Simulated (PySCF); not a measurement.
# From one method to the next for RbLi, part 2 of 2

PySCF 2.14.0; each run moves one setting of the base script, with the edits that it forces.

## 5. UKS

Variant 3 changes SCF type: RKS → UKS.

Input file input.py:

```python
from pyscf import gto, dft

mol = gto.M(
    atom='Rb 0 0 0; Li 0 0 3.345',
    basis='def2-tzvp',
    ecp={'Rb': 'def2-tzvp'},
    charge=0,
    spin=0,
    symmetry=True,
    verbose=4,
)
mf = dft.UKS(mol, xc='b3pw91')
mf.kernel()
mf.mulliken_pop()
mf.dip_moment()
print('orbital energies (hartree):', [e[max(0, n-3):n+3].round(4) for e, n in zip(mf.mo_energy, mol.nelec)])
```

Launch:

```bash
$ OMP_NUM_THREADS=1 python input.py
```

Standard output:

```text
[lines on the frontier levels of each cycle are left out]
[... 30 set-up lines left out, the same as in an earlier log ...]
******** <class 'pyscf.dft.uks_symm.SymAdaptedUKS'> ********
method = SymAdaptedUKS
[... 12 set-up lines left out, the same as in an earlier log ...]
number electrons alpha = 6  beta = 6
[... 17 set-up lines left out, the same as in an earlier log ...]
init E= -28.9263814463027
cycle= 1 E= -31.578654841513  delta_E= -2.65  |g|= 0.216  |ddm|= 1.77
cycle= 2 E= -31.6088639147455  delta_E= -0.0302  |g|= 0.119  |ddm|= 1.25
cycle= 3 E= -31.620982110702  delta_E= -0.0121  |g|= 0.00565  |ddm|= 0.381
cycle= 4 E= -31.6210741248636  delta_E= -9.2e-05  |g|= 0.00457  |ddm|= 0.0712
cycle= 5 E= -31.621120681509  delta_E= -4.66e-05  |g|= 0.000759  |ddm|= 0.0259
cycle= 6 E= -31.6211214648063  delta_E= -7.83e-07  |g|= 0.00013  |ddm|= 0.00434
cycle= 7 E= -31.621121502351  delta_E= -3.75e-08  |g|= 2.19e-05  |ddm|= 0.0016
cycle= 8 E= -31.6211215076522  delta_E= -5.3e-09  |g|= 1.35e-05  |ddm|= 0.000286
cycle= 9 E= -31.6211215124703  delta_E= -4.82e-09  |g|= 1.05e-05  |ddm|= 0.000305
cycle= 10 E= -31.6211215207982  delta_E= -8.33e-09  |g|= 4.94e-06  |ddm|= 0.000794
cycle= 11 E= -31.6211215227059  delta_E= -1.91e-09  |g|= 1.55e-06  |ddm|= 0.000517
cycle= 12 E= -31.6211215227703  delta_E= -6.44e-11  |g|= 5.93e-07  |ddm|= 6e-05
Extra cycle  E= -31.6211215227717  delta_E= -1.44e-12  |g|= 4.02e-07  |ddm|= 5.11e-06
converged SCF energy = -31.6211215227717  <S^2> = 1.2713564e-10  2S+1 = 1
 ** Mulliken pop       alpha | beta **
pop of  0 Rb 4s        0.01602 | 0.01602
pop of  0 Rb 5s       -0.15434 | -0.15434
pop of  0 Rb 6s        0.75584 | 0.75584
pop of  0 Rb 7s        0.37880 | 0.37880
pop of  0 Rb 8s        0.36049 | 0.36049
pop of  0 Rb 9s        0.04516 | 0.04516
pop of  0 Rb 4px       0.80339 | 0.80339
pop of  0 Rb 4py       0.80339 | 0.80339
pop of  0 Rb 4pz       0.80244 | 0.80244
pop of  0 Rb 5px       0.19082 | 0.19082
pop of  0 Rb 5py       0.19082 | 0.19082
pop of  0 Rb 5pz       0.18933 | 0.18933
pop of  0 Rb 6px       0.00641 | 0.00641
pop of  0 Rb 6py       0.00641 | 0.00641
pop of  0 Rb 6pz       0.03721 | 0.03721
pop of  0 Rb 7px      -0.00074 | -0.00074
pop of  0 Rb 7py      -0.00074 | -0.00074
pop of  0 Rb 7pz       0.00502 | 0.00502
pop of  0 Rb 4dxy      0.00000 | 0.00000
pop of  0 Rb 4dyz      0.00007 | 0.00007
pop of  0 Rb 4dz^2     0.00259 | 0.00259
pop of  0 Rb 4dxz      0.00007 | 0.00007
pop of  0 Rb 4dx2-y2    0.00000 | 0.00000
pop of  0 Rb 5dxy      0.00000 | 0.00000
pop of  0 Rb 5dyz     -0.00000 | -0.00000
pop of  0 Rb 5dz^2     0.01500 | 0.01500
pop of  0 Rb 5dxz     -0.00000 | -0.00000
pop of  0 Rb 5dx2-y2    0.00000 | 0.00000
pop of  0 Rb 6dxy      0.00000 | 0.00000
pop of  0 Rb 6dyz      0.00000 | 0.00000
pop of  0 Rb 6dz^2    -0.00115 | -0.00115
pop of  0 Rb 6dxz      0.00000 | 0.00000
pop of  0 Rb 6dx2-y2    0.00000 | 0.00000
pop of  1 Li 1s        0.18223 | 0.18223
pop of  1 Li 2s        0.63616 | 0.63616
pop of  1 Li 3s        0.16765 | 0.16765
pop of  1 Li 4s        0.23948 | 0.23947
pop of  1 Li 5s        0.30454 | 0.30453
pop of  1 Li 2px       0.00000 | 0.00000
pop of  1 Li 2py       0.00000 | 0.00000
pop of  1 Li 2pz       0.00226 | 0.00226
pop of  1 Li 3px       0.00005 | 0.00005
pop of  1 Li 3py       0.00005 | 0.00005
pop of  1 Li 3pz       0.01526 | 0.01526
pop of  1 Li 4px       0.00000 | 0.00000
pop of  1 Li 4py       0.00000 | 0.00000
pop of  1 Li 4pz       0.00004 | 0.00004
In total             6.00000 | 6.00000
 ** Mulliken atomic charges   ( Nelec_alpha | Nelec_beta ) **
charge of  0Rb =      0.09539  (     4.45231      4.45231 )
charge of  1Li =     -0.09539  (     1.54769      1.54769 )
Dipole moment(X, Y, Z, Debye):  0.00000,  0.00000, -3.75122
orbital energies (hartree): [array([-0.6389, -0.6378, -0.1157, -0.0462, -0.0239, -0.0239]), array([-0.6389, -0.6378, -0.1157, -0.0462, -0.0239, -0.0239])]
```

Run time: 4.2 s. Hardware: 1 thread of Arm Neoverse N1, shared host.

Outcome: E(SCF) = -31.621122 Eh (no change), 12 cycles, μ = 3.75 D.

## 6. SCF alone

Variant 4 changes step after the SCF: analyze → none.

Input file input.py:

```python
from pyscf import gto, dft

mol = gto.M(
    atom='Rb 0 0 0; Li 0 0 3.345',
    basis='def2-tzvp',
    ecp={'Rb': 'def2-tzvp'},
    charge=0,
    spin=0,
    symmetry=True,
    verbose=4,
)
mf = dft.RKS(mol, xc='b3pw91')
mf.kernel()
mf.dip_moment()
print('orbital energies (hartree):', mf.mo_energy[..., max(0, mol.nelec[1]-3):mol.nelec[0]+3].round(4))
```

Launch:

```bash
$ OMP_NUM_THREADS=1 python input.py
```

Standard output:

```text
[... 62 set-up lines left out, the same as in an earlier log ...]
init E= -28.9156215090421
HOMO (A1) = -0.228220959839975  LUMO (A1) = -0.150768726684736  gap/eV = 2.10758
cycle= 1 E= -31.5778784915826  delta_E= -2.66  |g|= 0.307  |ddm|= 2.51
HOMO (A1) = -0.0968765039523456  LUMO (A1) = -0.0313770732671164  gap/eV = 1.78233
cycle= 2 E= -31.608555096152  delta_E= -0.0307  |g|= 0.17  |ddm|=  1.8
HOMO (A1) = -0.111198888752425  LUMO (A1) = -0.0433367387465087  gap/eV = 1.84662
cycle= 3 E= -31.6209729046074  delta_E= -0.0124  |g|= 0.0083  |ddm|= 0.549
HOMO (A1) = -0.11638882005122  LUMO (A1) = -0.0460148099097359  gap/eV = 1.91497
cycle= 4 E= -31.6210707391669  delta_E= -9.78e-05  |g|= 0.00675  |ddm|= 0.104
HOMO (A1) = -0.115504967528396  LUMO (A1) = -0.045994791580624  gap/eV = 1.89147
cycle= 5 E= -31.6211206382634  delta_E= -4.99e-05  |g|= 0.00109  |ddm|= 0.0374
HOMO (A1) = -0.115685381462789  LUMO (A1) = -0.0461248171137181  gap/eV = 1.89284
cycle= 6 E= -31.6211214921535  delta_E= -8.54e-07  |g|= 0.000183  |ddm|= 0.00653
HOMO (A1) = -0.115726612535995  LUMO (A1) = -0.0461624872897932  gap/eV = 1.89294
cycle= 7 E= -31.6211215223504  delta_E= -3.02e-08  |g|= 2.37e-05  |ddm|= 0.00224
HOMO (A1) = -0.115716902472082  LUMO (A1) = -0.0461530732250865  gap/eV = 1.89293
cycle= 8 E= -31.6211215227283  delta_E= -3.78e-10  |g|= 6.8e-06  |ddm|= 0.000157
HOMO (A1) = -0.11571526399033  LUMO (A1) = -0.0461521829846006  gap/eV = 1.89291
Extra cycle  E= -31.6211215227548  delta_E= -2.65e-11  |g|= 4.28e-06  |ddm|= 8.14e-05
converged SCF energy = -31.6211215227548
Dipole moment(X, Y, Z, Debye):  0.00000,  0.00000, -3.75098
orbital energies (hartree): [-0.6389 -0.6378 -0.1157 -0.0462 -0.0239 -0.0239]
```

Wall time 2.5 s (1 thread of Arm Neoverse N1, shared host).

Outcome: E(SCF) = -31.621122 Eh (no change), 8 cycles, μ = 3.75 D.

## 7. M06

Variant 5 changes functional: b3pw91 → m06.

Input file input.py:

```python
from pyscf import gto, dft

mol = gto.M(
    atom='Rb 0 0 0; Li 0 0 3.345',
    basis='def2-tzvp',
    ecp={'Rb': 'def2-tzvp'},
    charge=0,
    spin=0,
    symmetry=True,
    verbose=4,
)
mf = dft.RKS(mol, xc='m06')
mf.kernel()
mf.mulliken_pop()
mf.dip_moment()
print('orbital energies (hartree):', mf.mo_energy[..., max(0, mol.nelec[1]-3):mol.nelec[0]+3].round(4))
```

Launch:

```bash
$ OMP_NUM_THREADS=1 python input.py
```

Standard output:

```text
[... 46 set-up lines left out, the same as in an earlier log ...]
XC functionals = m06
    Y. Zhao and D. G. Truhlar.,  Theor. Chem. Acc. 120, 215 (2008)
    Y. Zhao and D. G. Truhlar.,  Theor. Chem. Acc. 120, 215 (2008)
[... 14 set-up lines left out, the same as in an earlier log ...]
init E= -28.8654819781989
HOMO (A1) = -0.229254403980941  LUMO (A1) = -0.152140711473623  gap/eV = 2.09837
cycle= 1 E= -31.5124364168342  delta_E= -2.65  |g|= 0.302  |ddm|= 2.79
HOMO (A1) = -0.105937933463104  LUMO (A1) = -0.0522106423984989  gap/eV = 1.46199
cycle= 2 E= -31.5325923093656  delta_E= -0.0202  |g|= 0.191  |ddm|= 2.29
HOMO (A1) = -0.11471480745131  LUMO (A1) = -0.0451771616748633  gap/eV = 1.89222
cycle= 3 E= -31.5570371344637  delta_E= -0.0244  |g|= 0.0227  |ddm|= 0.714
HOMO (A1) = -0.111918396570896  LUMO (A1) = -0.0375982301993196  gap/eV = 2.02235
cycle= 4 E= -31.5575733767421  delta_E= -0.000536  |g|= 0.00461  |ddm|= 0.112
HOMO (A1) = -0.110350334547353  LUMO (A1) = -0.03645490257925  gap/eV = 2.01080
cycle= 5 E= -31.5576141894038  delta_E= -4.08e-05  |g|= 0.00216  |ddm|= 0.0511
HOMO (A1) = -0.109961100101424  LUMO (A1) = -0.0366881441789941  gap/eV = 1.99386
cycle= 6 E= -31.5576186953788  delta_E= -4.51e-06  |g|= 0.000761  |ddm|= 0.0169
HOMO (A1) = -0.110130664493066  LUMO (A1) = -0.0364814626468202  gap/eV = 2.00410
cycle= 7 E= -31.5576196945532  delta_E= -9.99e-07  |g|= 0.000387  |ddm|= 0.00774
HOMO (A1) = -0.110000710250431  LUMO (A1) = -0.0365760225769829  gap/eV = 1.99799
cycle= 8 E= -31.5576199018624  delta_E= -2.07e-07  |g|= 5.01e-05  |ddm|= 0.00472
HOMO (A1) = -0.109981528717535  LUMO (A1) = -0.0365312673190639  gap/eV = 1.99868
cycle= 9 E= -31.5576199089713  delta_E= -7.11e-09  |g|= 1.31e-05  |ddm|= 0.000671
HOMO (A1) = -0.109980095600873  LUMO (A1) = -0.036503206507519  gap/eV = 1.99941
cycle= 10 E= -31.5576199093726  delta_E= -4.01e-10  |g|= 4.83e-06  |ddm|= 0.000271
HOMO (A1) = -0.109980694833819  LUMO (A1) = -0.0365309429938629  gap/eV = 1.99867
Extra cycle  E= -31.5576199093824  delta_E= -9.81e-12  |g|= 4.49e-06  |ddm|= 0.000128
converged SCF energy = -31.5576199093824
 ** Mulliken pop  **
pop of  0 Rb 4s           0.03147
pop of  0 Rb 5s          -0.30516
pop of  0 Rb 6s           1.49153
pop of  0 Rb 7s           0.77413
pop of  0 Rb 8s           0.74157
pop of  0 Rb 9s           0.10287
pop of  0 Rb 4px          1.59419
pop of  0 Rb 4py          1.59419
pop of  0 Rb 4pz          1.59410
pop of  0 Rb 5px          0.40021
pop of  0 Rb 5py          0.40021
pop of  0 Rb 5pz          0.39339
pop of  0 Rb 6px          0.00599
pop of  0 Rb 6py          0.00599
pop of  0 Rb 6pz          0.19976
pop of  0 Rb 7px         -0.00066
pop of  0 Rb 7py         -0.00066
pop of  0 Rb 7pz          0.00953
pop of  0 Rb 4dxy         0.00000
pop of  0 Rb 4dyz         0.00022
pop of  0 Rb 4dz^2        0.00555
pop of  0 Rb 4dxz         0.00022
pop of  0 Rb 4dx2-y2      0.00000
pop of  0 Rb 5dxy         0.00000
pop of  0 Rb 5dyz         0.00000
pop of  0 Rb 5dz^2        0.04231
pop of  0 Rb 5dxz         0.00000
pop of  0 Rb 5dx2-y2      0.00000
pop of  0 Rb 6dxy         0.00000
pop of  0 Rb 6dyz        -0.00000
pop of  0 Rb 6dz^2       -0.00298
pop of  0 Rb 6dxz        -0.00000
pop of  0 Rb 6dx2-y2      0.00000
pop of  1 Li 1s           0.36676
pop of  1 Li 2s           1.27229
pop of  1 Li 3s           0.33268
pop of  1 Li 4s           0.39458
pop of  1 Li 5s           0.54366
pop of  1 Li 2px          0.00000
pop of  1 Li 2py          0.00000
pop of  1 Li 2pz          0.00530
pop of  1 Li 3px          0.00006
pop of  1 Li 3py          0.00006
pop of  1 Li 3pz          0.00658
pop of  1 Li 4px          0.00000
pop of  1 Li 4py          0.00000
pop of  1 Li 4pz          0.00008
 ** Mulliken atomic charges  **
charge of    0Rb =     -0.07796
charge of    1Li =      0.07796
Dipole moment(X, Y, Z, Debye):  0.00000,  0.00000, -4.82379
orbital energies (hartree): [-0.6423 -0.6412 -0.11   -0.0365 -0.0257 -0.0257]
```

Run time: 3.7 s. Hardware: 1 thread of Arm Neoverse N1, shared host.

This run: E(SCF) = -31.557620 Eh, 10 cycles, μ = 4.82 D.

## 8. Comparison

What follows sums up all 2 parts.

| run | E(SCF) (hartree) | from base (eV) | cycles | gap (eV) | SCF dipole (D) | after the SCF |
| --- | --- | --- | --- | --- | --- | --- |
| base | -31.621122 | 0 | 8 | 1.89 | 3.75 | n/a |
| MP2 (RHF) | -31.231811 | not comparable | 9 | 4.11 | 4.81 | MP2 correlation -3.156 eV |
| hf,lyp | -31.533757 | not comparable | 9 | 4.35 | 4.52 | n/a |
| UKS | -31.621122 | 0.0000 | 12 | 1.89 | 3.75 | n/a |
| SCF alone | -31.621122 | 0.0000 | 8 | 1.89 | 3.75 | n/a |
| m06 | -31.557620 | not comparable | 10 | 2.00 | 4.82 | n/a |

Wall time on 1 thread of Arm Neoverse N1, shared host, start-up included: base 2.4 s; MP2 (RHF) 1.5 s; hf,lyp 2.3 s; UKS 4.2 s; SCF alone 2.5 s; m06 3.7 s.

With UKS the SCF ends at the base energy. The gap between the frontier levels is 1.9 eV with b3pw91 (20 % exact exchange) and 2.0 eV with m06 (27 %). A lower total energy from another functional means nothing by itself. The base needs 8 cycles and the run with UKS needs 12.
